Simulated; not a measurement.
# Hf2S5: the cost of one run

Program: an electronic-structure code. Level of theory: DFT r2SCAN, scalar-relativistic, plane waves, PAW. These are calculated values, not measurements.

## (1) The starting structure

It takes space group P2_1/m (No. 11, monoclinic). Conventional cell: a = 5.143 Å, b = 3.609 Å, c = 9.226 Å, α = 90.00°, β = 97.45°, γ = 90.00°. Hf (site symmetry m) is surrounded by 8 S at 2.59 to 2.73 Å. S (site symmetry m) is surrounded by 1 S at 2.08 Å and 2 Hf at 2.60 Å. Around S (site symmetry m) lie 4 Hf at 2.59 to 2.73 Å.

Structure file:

```
CELL_PARAMETERS angstrom
5.14254 0.00000 0.00337
0.00000 3.60872 0.00000
-1.20191 0.00000 9.14731
ATOMIC_POSITIONS crystal
Hf 0.28504 0.75000 0.65079
Hf 0.71496 0.25000 0.34921
S 0.87704 0.75000 0.17921
S 0.12296 0.25000 0.82079
S 0.23796 0.25000 0.44836
S 0.76204 0.75000 0.55164
S 0.52686 0.25000 0.82056
S 0.47314 0.75000 0.17944
```

It goes back to an entry of the Materials Project.

It is the result of an earlier relaxation at this level (volume 21.22 Å³/atom; gap on the mesh: 1.48 eV).

Its energy, with the smearing taken to zero, is -36911.9932 eV for the 8-atom cell on a 6×8×4 mesh; differences below count from it.

## (2) Next cell: 2 of 12 S atoms taken out at random

From a supercell with 12 S sites, 2 are emptied at random; the cell stays neutral and all atoms are shaken by 0.02 Å.

The cell holds 4 Hf, 10 S: a = 6.282 Å, b = 6.282 Å, c = 9.226 Å, α = 83.91°, β = 83.91°, γ = 70.12°.

## (3) Relaxation without symmetry, coarse mesh

Cell and atoms move without symmetry, on a coarse mesh with loose thresholds.

Contents of input.yaml:

```yaml
crystal:
  lattice:
    - [-5.142539458, 3.6087176405, -0.0033734013]
    - [-5.142539458, -3.6087176405, -0.0033734013]
    - [-1.2019125956, 0.0, 9.1473063927]
  atoms:
    - { symbol: Hf, position: [0.7352864633, 0.9778184653, 0.6527766584] }
    - { symbol: Hf, position: [0.2343447653, 0.4754279033, 0.6510991887] }
    - { symbol: Hf, position: [0.2641892529, 0.0172729683, 0.3508305148] }
    - { symbol: Hf, position: [0.7718172401, 0.5209020032, 0.3529733001] }
    - { symbol: S, position: [0.4329209517, 0.6863263342, 0.1820723402] }
    - { symbol: S, position: [0.9362009739, 0.1852957623, 0.1775914667] }
    - { symbol: S, position: [0.5638209557, 0.3132176465, 0.8197081759] }
    - { symbol: S, position: [0.0582106039, 0.8216079593, 0.8220253444] }
    - { symbol: S, position: [0.0028273741, 0.7540028227, 0.4459749208] }
    - { symbol: S, position: [0.4895592726, 0.7450747874, 0.5506958417] }
    - { symbol: S, position: [0.0006216073, 0.2434957057, 0.5501535099] }
    - { symbol: S, position: [0.3606887943, 0.110471882, 0.8209322613] }
    - { symbol: S, position: [0.6402360152, 0.8883490123, 0.1812395804] }
    - { symbol: S, position: [0.1394718779, 0.3894492444, 0.182073387] }
  symmetry: { detect: false }
basis:
  ecutwfc: 500
kpoints:
  mp_grid: { grid: [2, 2, 2], shift: [0.5, 0.5, 0.5] }
hamiltonian:
  xc: r2scan
scf:
  occupations: { method: gaussian, width: 0.1 }
  lower_state_search: "off"
output:
  forces: true
  stress: true
  eigenvalues: true
relax:
  adjacent_minimum: "off"
  f_tol: 0.04
  max_steps: 50
  cell: { stress_tol: 0.3 }
```

On the command line:

```console
> dft run input.yaml --threads 4 --pin off --max-ram 9216MiB --backend cpu --events-out ev --progress --plain --runs-dir out
```

**Question.** How long does this run take on 4 threads of Intel Xeon 6975P-C (Granite Rapids), shared host, and how much memory does it need?

About 1.7 min, with a peak of 1.6 GiB.
